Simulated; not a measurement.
# BSe3: a trial structure relaxed, part 3 of 3

Aim: relax BSe3 from this start, A15 type (Pm-3n, No. 223), and see where it ends.

DFT PBE, scalar-relativistic, plane waves, PAW. Earlier steps stand in the parts before.

## Step 4: Full relaxation

input.yaml

```yaml
crystal:
  lattice:
    - [5.2821980861, 0.0, 0.0]
    - [0.0, 5.2821980861, 0.0]
    - [0.0, 0.0, 5.2821980861]
  atoms:
    - { symbol: B, position: [0.0, 0.0, 0.0] }
    - { symbol: B, position: [0.5, 0.5, 0.5] }
    - { symbol: Se, position: [0.0, 0.5, 0.25] }
    - { symbol: Se, position: [0.0, 0.5, 0.75] }
    - { symbol: Se, position: [0.25, 0.0, 0.5] }
    - { symbol: Se, position: [0.75, 0.0, 0.5] }
    - { symbol: Se, position: [0.5, 0.75, 0.0] }
    - { symbol: Se, position: [0.5, 0.25, 0.0] }
basis:
  ecutwfc: 420
kpoints:
  mp_grid: { grid: [8, 8, 8] }
hamiltonian:
  xc: pbe
scf:
  occupations: { method: gaussian, width: 0.1 }
output:
  forces: true
  stress: true
  eigenvalues: true
relax:
  adjacent_minimum: "off"
  f_tol: 0.01
  max_steps: 80
  cell: { stress_tol: 0.05 }
```

Started as:

```sh
> dft run input.yaml --threads 1 --pin off --max-ram 2560MiB --backend cpu --events-out ev --progress --plain --runs-dir out
```

Log:

```text
Warning: RAYON_NUM_THREADS=1 ignored (pool sized by the plan → 1); use --threads N
Engine: dft, aarch64-unknown-linux-gnu
Pseudopotentials: kind: paw
Pseudopotential: B, paw, valence charge 3, recommended cutoff 420 eV (normal), B.paw
Pseudopotential: Se, paw, valence charge 16, recommended cutoff 420 eV (normal), Se.paw
Functional definition: PBE
  parameter kappa = 0.804
  parameter beta = 0.06672455060314922
  exchange = pbe_x(kappa = kappa, mu = beta*pi^2/3)
  correlation = pbe_c(beta = beta)
Crystal: 8 atoms, lattice volume = 147.382 Å³
Basis set: ecut = 420 eV, 2897 PW (Γ), exchange–correlation on 72×72×72 points (8 copies of the dense FFT grid, shifted against one another)
Bands: 62, of which v1, the nominal top of the filled ones, is band 51 counted from 1 (50 counted from 0)
Symmetry: 48 space group operations
Space group: Pm-3n (ITA 223), of the structure as read, at distance tolerance 5.3e-5 Å
k-points: 35 of 512
Non-local potential: B, projectors of the file, l = 0: 2, l = 1: 2, l = 2: 1
Non-local potential: Se, projectors of the file, l = 0: 2, l = 1: 2, l = 2: 3, l = 3: 1
PAW form: soft (Blöchl's): semilocal exchange-correlation on the pseudo side does not see the compensation charge
PAW one-centre angular grid: B, 110 points (default); XC on 64 Gauss nodes
PAW one-centre angular grid: Se, 590 points (default); XC on 64 Gauss nodes
Initial density: superposition of atomic densities (neutral atoms: chi_scale 0, normalization atom), corrected by the library's trained network
Initial wavefunctions: pseudopotential atomic-orbital guess
Functional: x = pbe(κ = 0.804, μ = 0.2195149727645171), c = pbe(β = 0.06672455060314922)
SCF iter   1: F=—  HF=-33114.900519 eV  |F-HF|=—  |Δ(HF+E_count)|=         —  Δρ=2.99e-3  dr2=2.23e-2  ethr=1.77e-3  ⟨swp⟩=7.1  Hψ=7884  notcnv=0
preconditioner: auto → Kerker (q_TF=auto, 2.566 Å⁻¹)  [metal: Δε(μ)=0.007 eV  Ē_g=8.251 eV  σ=0.100 eV  W_gap=0.04  n_scr=32 (ndim 8)  ℏωp=19.8 eV  f_vac=0.000  D(μ)=7.23/eV (n_scr^D=80)]
SCF iter   2: F=—  HF=-33114.896585 eV  |F-HF|=—  |Δ(HF+E_count)|=   3.93e-3  Δρ=1.87e-3  dr2=9.07e-3  ethr=2.18e-5  ⟨swp⟩=1.2  Hψ=2532  notcnv=0  defer=8
SCF iter   3: F=—  HF=-33114.895336 eV  |F-HF|=—  |Δ(HF+E_count)|=   1.25e-3  Δρ=2.51e-4  dr2=8.37e-5  ethr=8.89e-6  ⟨swp⟩=2.0  Hψ=2616  notcnv=0  defer=8
SCF iter   4: F=—  HF=-33114.895191 eV  |F-HF|=—  |Δ(HF+E_count)|=   1.45e-4  Δρ=1.55e-4  dr2=3.49e-5  ethr=8.20e-8  ⟨swp⟩=2.0  Hψ=3890  notcnv=0  defer=8
SCF iter   5: F=—  HF=-33114.894912 eV  |F-HF|=—  |Δ(HF+E_count)|=   2.79e-4  Δρ=4.37e-5  dr2=1.91e-6  ethr=3.42e-8  ⟨swp⟩=2.0  Hψ=3883  notcnv=0  defer=8
SCF iter   6: F=-33114.894913 eV  HF=-33114.894913 eV  |F-HF|=2.58e-8  |Δ(HF+E_count)|=   1.27e-6  Δρ=8.15e-6  dr2=6.22e-8  ethr=9.80e-11  ⟨swp⟩=6.2  Hψ=9093  notcnv=0
SCF 1 converged in 6 iterations: F = -33114.894913 eV  dr2 = 6.22e-8
relax step   1: F+E_penalty+E_count = -33114.89491307 eV  Δ(F+E_penalty+E_count) = +0.000e0 eV  max|allowed force component| = 1.702e-17 eV/Å  Δτ_max = 0.0000 Å  P = +0.452 GPa  Ω = 147.382 Å³  (6 SCF iters, dr2 threshold 1.00e-7 eV, accepted)
Crystal: 8 atoms, lattice volume = 149.442 Å³
Basis set: ecut = 420 eV, 2945 PW (Γ), exchange–correlation on 72×72×72 points (8 copies of the dense FFT grid, shifted against one another)
Initial density: handed on by an earlier stage of this run
Initial wavefunctions: those handed on with the density
iter 1 solved again at ethr=1.90e-6 eV; its pass at ethr=3.10e-3 eV (dr2=1.93e-3 eV) is discarded
SCF iter   1: F=—  HF=-33114.895721 eV  |F-HF|=—  |Δ(HF+E_count)|=         —  Δρ=7.11e-4  dr2=1.91e-3  ethr=1.90e-6  ⟨swp⟩=2.0  Hψ=9368  notcnv=0
preconditioner: auto → Kerker (q_TF=auto, 2.560 Å⁻¹)  [metal: Δε(μ)=0.009 eV  Ē_g=8.204 eV  σ=0.100 eV  W_gap=0.05  n_scr=32 (ndim 8)  ℏωp=19.7 eV  f_vac=0.000  D(μ)=7.54/eV (n_scr^D=80)]
SCF iter   2: F=—  HF=-33114.895448 eV  |F-HF|=—  |Δ(HF+E_count)|=   2.72e-4  Δρ=4.44e-4  dr2=8.02e-4  ethr=1.87e-6  ⟨swp⟩=1.0  Hψ=2170  notcnv=0
SCF iter   3: F=—  HF=-33114.895270 eV  |F-HF|=—  |Δ(HF+E_count)|=   1.79e-4  Δρ=6.43e-5  dr2=5.88e-6  ethr=7.86e-7  ⟨swp⟩=2.0  Hψ=2582  notcnv=0
SCF iter   4: F=—  HF=-33114.894994 eV  |F-HF|=—  |Δ(HF+E_count)|=   2.76e-4  Δρ=1.94e-5  dr2=9.91e-7  ethr=5.76e-9  ⟨swp⟩=2.0  Hψ=3978  notcnv=0
iter 5 did not close the SCF: its close was put off for the readings that it lacked (scf_convergence_deferred on its scf_iter line)
SCF iter   5: F=-33114.894993 eV  HF=-33114.894993 eV  |F-HF|=4.05e-9  |Δ(HF+E_count)|=   6.26e-7  Δρ=6.80e-6  dr2=7.02e-8  ethr=9.71e-10  ⟨swp⟩=2.0  Hψ=3974  notcnv=0
SCF iter   6: F=-33114.894993 eV  HF=-33114.894993 eV  |F-HF|=1.62e-9  |Δ(HF+E_count)|=   1.19e-8  Δρ=2.41e-6  dr2=8.92e-9  ethr=6.88e-11  ⟨swp⟩=2.0  Hψ=6498  notcnv=0
SCF 2 converged in 6 iterations: F = -33114.894993 eV  dr2 = 8.92e-9
relax step   2: F+E_penalty+E_count = -33114.89499304 eV  Δ(F+E_penalty+E_count) = -7.997e-5 eV  max|allowed force component| = 2.120e-17 eV/Å  Δτ_max = 0.0000 Å  P = -0.377 GPa  Ω = 149.442 Å³  energy of the carried Pulay correction = -3.336e-4 eV  (6 SCF iters, dr2 threshold 5.12e-7 eV, accepted)
Crystal: 8 atoms, lattice volume = 148.498 Å³
iter 1 solved again at ethr=3.94e-7 eV; its pass at ethr=3.10e-3 eV (dr2=4.02e-4 eV) is discarded
SCF iter   1: F=—  HF=-33114.896648 eV  |F-HF|=—  |Δ(HF+E_count)|=         —  Δρ=3.26e-4  dr2=3.97e-4  ethr=3.94e-7  ⟨swp⟩=2.0  Hψ=9063  notcnv=0
preconditioner: auto → Kerker (q_TF=auto, 2.563 Å⁻¹)  [metal: Δε(μ)=0.011 eV  Ē_g=8.227 eV  σ=0.100 eV  W_gap=0.06  n_scr=32 (ndim 8)  ℏωp=19.7 eV  f_vac=0.000  D(μ)=7.41/eV (n_scr^D=80)]
SCF iter   2: F=—  HF=-33114.896593 eV  |F-HF|=—  |Δ(HF+E_count)|=   5.52e-5  Δρ=2.03e-4  dr2=1.66e-4  ethr=3.89e-7  ⟨swp⟩=1.0  Hψ=2170  notcnv=0
SCF iter   3: F=—  HF=-33114.896278 eV  |F-HF|=—  |Δ(HF+E_count)|=   3.14e-4  Δρ=2.87e-5  dr2=1.26e-6  ethr=1.62e-7  ⟨swp⟩=2.0  Hψ=2559  notcnv=0
iter 4 did not close the SCF: its close was put off for the readings that it lacked (scf_convergence_deferred on its scf_iter line)
SCF iter   4: F=-33114.896278 eV  HF=-33114.896278 eV  |F-HF|=2.92e-7  |Δ(HF+E_count)|=   9.46e-8  Δρ=9.18e-6  dr2=2.02e-7  ethr=1.24e-9  ⟨swp⟩=2.0  Hψ=3975  notcnv=0
iter 5 did not close the SCF: its close was put off for the readings that it lacked (scf_convergence_deferred on its scf_iter line)
SCF iter   5: F=-33114.896278 eV  HF=-33114.896278 eV  |F-HF|=1.38e-9  |Δ(HF+E_count)|=   1.27e-7  Δρ=3.10e-6  dr2=1.37e-8  ethr=1.98e-10  ⟨swp⟩=2.0  Hψ=3973  notcnv=0
SCF iter   6: F=-33114.896278 eV  HF=-33114.896278 eV  |F-HF|=1.31e-10  |Δ(HF+E_count)|=   2.47e-9  Δρ=1.09e-6  dr2=1.64e-9  ethr=1.34e-11  ⟨swp⟩=2.0  Hψ=6444  notcnv=0
SCF 3 converged in 6 iterations: F = -33114.896278 eV  dr2 = 1.64e-9
relax step   3: F+E_penalty+E_count = -33114.89627796 eV  Δ(F+E_penalty+E_count) = -1.285e-3 eV  max|allowed force component| = 6.635e-17 eV/Å  Δτ_max = 0.0000 Å  P = -0.005 GPa  Ω = 148.498 Å³  energy of the carried Pulay correction = -1.813e-4 eV  (6 SCF iters, dr2 threshold 3.56e-7 eV, accepted)
Initial wavefunctions: pseudopotential atomic-orbital guess (no wavefunctions were taken with the density)
iter 1 solved again at ethr=4.18e-8 eV; its pass at ethr=3.10e-3 eV (dr2=4.27e-5 eV) is discarded
SCF iter   1: F=—  HF=-33114.896540 eV  |F-HF|=—  |Δ(HF+E_count)|=         —  Δρ=1.49e-4  dr2=6.88e-7  ethr=4.18e-8  ⟨swp⟩=2.8  Hψ=12916  notcnv=0
preconditioner: auto → Kerker (q_TF=auto, 2.563 Å⁻¹)  [metal: Δε(μ)=0.011 eV  Ē_g=8.230 eV  σ=0.100 eV  W_gap=0.06  n_scr=32 (ndim 8)  ℏωp=19.7 eV  f_vac=0.000  D(μ)=7.42/eV (n_scr^D=80)]
SCF iter   2: F=—  HF=-33114.896411 eV  |F-HF|=—  |Δ(HF+E_count)|=   1.29e-4  Δρ=7.58e-5  dr2=1.78e-7  ethr=6.74e-10  ⟨swp⟩=1.6  Hψ=2638  notcnv=0
SCF iter   3: F=—  HF=-33114.896462 eV  |F-HF|=—  |Δ(HF+E_count)|=   5.06e-5  Δρ=1.33e-6  dr2=2.74e-10  ethr=1.75e-10  ⟨swp⟩=1.1  Hψ=2179  notcnv=0
iter 4 did not close the SCF: its close was put off for the readings that it lacked (scf_convergence_deferred on its scf_iter line)
SCF iter   4: F=-33114.896462 eV  HF=-33114.896462 eV  |F-HF|=5.09e-11  |Δ(HF+E_count)|=   1.39e-8  Δρ=2.58e-7  dr2=7.22e-11  ethr=1.00e-12  ⟨swp⟩=2.0  Hψ=3973  notcnv=0
iter 5 did not close the SCF: its close was put off for the readings that it lacked (scf_convergence_deferred on its scf_iter line)
SCF iter   5: F=-33114.896462 eV  HF=-33114.896462 eV  |F-HF|=7.28e-12  |Δ(HF+E_count)|=  5.82e-11  Δρ=8.25e-8  dr2=1.39e-11  ethr=1.00e-12  ⟨swp⟩=1.0  Hψ=2170  notcnv=0
iter 6 did not close the SCF: its close was put off for the readings that it lacked (scf_convergence_deferred on its scf_iter line)
SCF iter   6: F=-33114.896462 eV  HF=-33114.896462 eV  |F-HF|=7.28e-12  |Δ(HF+E_count)|=    0.00e0  Δρ=2.04e-8  dr2=5.20e-13  ethr=1.00e-12  ⟨swp⟩=1.0  Hψ=2170  notcnv=0
iter 7 did not close the SCF: its close was put off for the readings that it lacked (scf_convergence_deferred on its scf_iter line)
SCF iter   7: F=-33114.896462 eV  HF=-33114.896462 eV  |F-HF|=1.46e-11  |Δ(HF+E_count)|=  7.28e-12  Δρ=2.85e-9  dr2=8.93e-15  ethr=1.00e-12  ⟨swp⟩=1.0  Hψ=2170  notcnv=0
SCF iter   8: F=-33114.896462 eV  HF=-33114.896462 eV  |F-HF|=0.00e0  |Δ(HF+E_count)|=    0.00e0  Δρ=6.18e-10  dr2=6.38e-16  ethr=1.00e-12  ⟨swp⟩=1.7  Hψ=4645  notcnv=0
SCF 4 converged in 8 iterations: F = -33114.896462 eV  dr2 = 6.38e-16
relax step   4: F+E_penalty+E_count = -33114.89646188 eV  Δ(F+E_penalty+E_count) = -1.839e-4 eV  max|allowed force component| = 7.177e-17 eV/Å  Δτ_max = 0.0000 Å  P = -0.005 GPa  Ω = 148.498 Å³  stress off target by 4.74e-3 GPa  SCF on the basis re-selected at this cell (its energy is not comparable with the rows above)  (8 SCF iters)
basis re-selected at this cell: Δ(F+E_penalty+E_count) = -1.839e-4 eV, ΔP = +0.000 GPa vs the last step (what re-selecting the basis moved, of the pressure what is left beyond the Pulay correction that the steps carried, after the strain that the cell walked since its last selection, with what the two solves' SCF thresholds leave and, on support functions, any second-order correction that the steps lacked; it is no measure of the basis error at this ecutwfc). This SCF's stress stands 4.74e-3 GPa from its target on what of the cell is left free (relax.cell.stress_tol is 5.00e-2 GPa) and its largest allowed force component is 7.18e-17 eV/Å (relax.f_tol is 1.00e-2 eV/Å): within both
SCF converged after 8 iterations
Free energy (F): -33114.896462 eV
Harris-Foulkes:  -33114.896462 eV  (|F-HF|=0.00e0)
Internal energy: -33114.859366 eV  (E = F + TS)
E sigma→0 (E₀):  -33114.877914 eV
Entropy (-TS):   -0.037096 eV (-4.637 meV/atom)
Fermi energy:    9.844754 eV
--- Per-component energies (eV) ---
  E_band       = -2152.288083
  E_kinetic    = 765.372190
  E_local      = -13647.515523  (includes V_loc(G=0)·N_el)
  E_nonlocal   = -3529.926389
  E_hartree    = 6806.268192
  E_xc         = -676.454738
  E_vxc        = -648.415343  (∫ρ·V_xc dr)
  E_paw        = -11630.625728  (= ΣΔE_a)
  E_vpaw       = 1295.664297  (= ΣTr[D̂ρ^β])
  E_aug_tail   = -0.003697  (compensation charges beyond the density's cutoff)
  E_ewald      = -11201.973672
  E_smearing   = -0.037096  (= −TS)
  E_closure    = 0.000000  (closes the sum)
  Σ components = -33114.896462   (vs F -33114.896462, Δ=0.00e0)
--- Forces (eV/Å), atoms counted from 1 ---
  atom   1  B      0.00000000     0.00000000     0.00000000
  atom   2  B     -0.00000000    -0.00000000    -0.00000000
  atom   3  Se    -0.00000000     0.00000000     0.00000000
  atom   4  Se     0.00000000    -0.00000000    -0.00000000
  atom   5  Se    -0.00000000    -0.00000000    -0.00000000
  atom   6  Se     0.00000000     0.00000000     0.00000000
  atom   7  Se    -0.00000000     0.00000000     0.00000000
  atom   8  Se     0.00000000    -0.00000000    -0.00000000
  max |Σ_I F_I| component: 1.79e-17 eV/Å
--- Stress (GPa, compression-positive) ---
       -0.004735      -0.000000      -0.000000
       -0.000000      -0.004735      -0.000000
       -0.000000       0.000000      -0.004735
  P = ⅓ Tr σ = -0.0047 GPa (-0.047 kbar)
--- Band table (eV; the first three rows and the last of 35) ---
  k-point 0: bands = ["-38.6055", "-38.6046", "-38.6046", "-38.5597", "-38.5597", "-38.5597", "-38.5559", "-38.5559", "-38.5559", "-38.5538", "-38.5538", "-38.5538", "-38.5438", "-38.5438", "-38.5438", "-38.5434", "-38.5434", "-38.5434", "-38.4734", "-38.4713", "-38.4713", "-38.4709", "-38.4709", "-38.4709", "-38.4701", "-38.4697", "-38.4697", "-38.4697", "-38.4679", "-38.4679", "-6.0452", "-3.8198", "-3.8198", "-1.6175", "-1.6175", "-1.6175", "2.8546", "3.7417", "3.7417", "4.4557", "4.4557", "4.4557", "5.8209", "7.5721", "7.6322", "7.6322", "7.6322", "7.7181", "7.7181", "7.7181", "9.9953", "9.9953", "9.9953", "12.1403", "12.1403", "12.1403", "12.8660", "12.8660", "12.8660", "14.7456", "14.7456", "14.7456"]
  k-point 1: bands = ["-38.6052", "-38.6046", "-38.6029", "-38.5596", "-38.5594", "-38.5594", "-38.5560", "-38.5557", "-38.5556", "-38.5556", "-38.5539", "-38.5539", "-38.5442", "-38.5442", "-38.5438", "-38.5435", "-38.5435", "-38.5434", "-38.4733", "-38.4713", "-38.4713", "-38.4711", "-38.4711", "-38.4710", "-38.4701", "-38.4697", "-38.4695", "-38.4695", "-38.4680", "-38.4679", "-5.9826", "-3.9381", "-3.7618", "-1.7641", "-1.6069", "-1.6069", "2.8530", "3.7006", "3.8324", "4.4218", "4.4218", "4.8943", "5.5786", "7.0581", "7.0581", "7.5053", "7.7800", "8.0644", "8.4689", "8.4689", "9.7340", "9.7340", "9.8635", "12.2683", "12.2909", "12.4314", "12.4314", "12.9033", "12.9033", "14.1586", "14.7066", "14.7066"]
  k-point 2: bands = ["-38.6051", "-38.6047", "-38.5974", "-38.5616", "-38.5588", "-38.5588", "-38.5588", "-38.5564", "-38.5548", "-38.5548", "-38.5538", "-38.5538", "-38.5457", "-38.5457", "-38.5438", "-38.5436", "-38.5436", "-38.5435", "-38.4729", "-38.4713", "-38.4713", "-38.4712", "-38.4712", "-38.4711", "-38.4701", "-38.4698", "-38.4693", "-38.4693", "-38.4681", "-38.4680", "-5.7980", "-4.2543", "-3.5909", "-2.1164", "-1.5811", "-1.5811", "2.7439", "3.5343", "4.3261", "4.3261", "4.5778", "5.2960", "5.5467", "6.7030", "6.7030", "7.5455", "7.9628", "8.8678", "9.0082", "9.0082", "9.5231", "9.5503", "9.5503", "10.9600", "12.5432", "12.8911", "12.9328", "12.9328", "13.0324", "13.0324", "14.6058", "14.6058"]
  k-point 34: bands = ["-38.5795", "-38.5795", "-38.5795", "-38.5795", "-38.5795", "-38.5795", "-38.5513", "-38.5513", "-38.5513", "-38.5513", "-38.5507", "-38.5507", "-38.5507", "-38.5507", "-38.5507", "-38.5507", "-38.5494", "-38.5494", "-38.4714", "-38.4714", "-38.4714", "-38.4714", "-38.4714", "-38.4714", "-38.4692", "-38.4692", "-38.4692", "-38.4692", "-38.4692", "-38.4692", "-3.5572", "-3.5572", "-3.5572", "-3.5572", "-3.5572", "-3.5572", "2.3076", "2.3076", "7.0819", "7.0819", "7.0819", "7.0819", "7.0819", "7.0819", "9.0052", "9.0052", "9.0052", "9.0052", "9.0052", "9.0052", "9.3575", "9.3575", "9.3863", "9.3863", "9.3863", "9.3863", "11.7369", "11.7369", "11.7369", "11.7369", "11.7369", "11.7369"]
--- Relaxed structure (3 steps of the walk, 3 accepted, 1 SCFs on fresh bases) ---
  F+E_penalty+E_count = -33114.89646188 eV   max|allowed force component| = 7.177e-17 eV/Å   (the final SCF, on the basis selected at the relaxed cell)
  cell:  # Å, volume = 148.4980 Å³
    - [5.295498371037457, -3.209883240645393e-35, -6.419766481290786e-35]
    - [3.209883240645393e-35, 5.295498371037457, 0.0]
    - [-6.419766481290786e-35, 0.0, 5.295498371037457]
  atoms:
    - { symbol: B, position: [6.050683297936506e-35, 2.3915509700553262e-36, 1.6141485455460276e-35] }
    - { symbol: B, position: [0.5, 0.5, 0.5] }
    - { symbol: Se, position: [-1.8560334525918217e-34, 0.5, 0.25] }
    - { symbol: Se, position: [-1.6737296168595646e-34, 0.5, 0.75] }
    - { symbol: Se, position: [0.25, -1.0395235320709473e-34, 0.5] }
    - { symbol: Se, position: [0.75, 9.987544125566042e-36, 0.5] }
    - { symbol: Se, position: [0.5, 0.75, 5.50709503774527e-36] }
    - { symbol: Se, position: [0.5, 0.25, 1.1583889562153844e-35] }
```

Run time: 83 s. Hardware: 1 thread of Arm Neoverse V1, shared host; peak memory 0.53 GiB.

Step by step:

```csv
step,E - E(step 1) (eV/cell),largest force component (eV/Å),pressure (GPa),volume (Å³)
1,0.0000,0.0000,0.45,147.38
2,-0.0001,0.0000,-0.38,149.44
3,-0.0014,0.0000,-0.01,148.50
4,-0.0015,0.0000,0.00,148.50
```

Step 1 is the start. Step 4 repeats the geometry before it on a plane-wave basis chosen anew for that cell, so its energy need not be comparable with the rows above.

|  | before | after | change |
| --- | --- | --- | --- |
| a (Å) | 5.282 | 5.295 | +0.3 % |
| b (Å) | 5.282 | 5.295 | +0.3 % |
| c (Å) | 5.282 | 5.295 | +0.3 % |
| volume (Å³/atom) | 18.42 | 18.56 | +0.8 % |
| shortest distance (Å) | 2.641 | 2.648 | +0.3 % |
| space group (0.01 Å) | Pm-3n | Pm-3n | same |

The run keeps the 48 symmetry operations of the start, so it could not have lowered the symmetry.

## Step 5: Results

This closing draws on all 3 parts. Changes of volume or cell count from the first structure of part 1.

Formation energies count from the elements, computed with the same settings in runs not shown here.

| quantity | value |
| --- | --- |
| cell | a = 5.295 Å, b = 5.295 Å, c = 5.295 Å, α = 90.00°, β = 90.00°, γ = 90.00° |
| space group | Pm-3n (No. 223) |
| volume | 18.56 Å³/atom |
| gap on the mesh | none (metal) |
| formation energy from the elements | +1.428 eV/atom |

What this shows: The space group stayed Pm-3n, and from the first guess the volume went from 21.98 to 18.56 Å³/atom. The formation energy of +1.43 eV/atom is positive, so the elements lie lower than this structure; another structure of the compound can lie lower. The final runs have no spin polarisation, so no magnetic state was tried and one may lie lower.
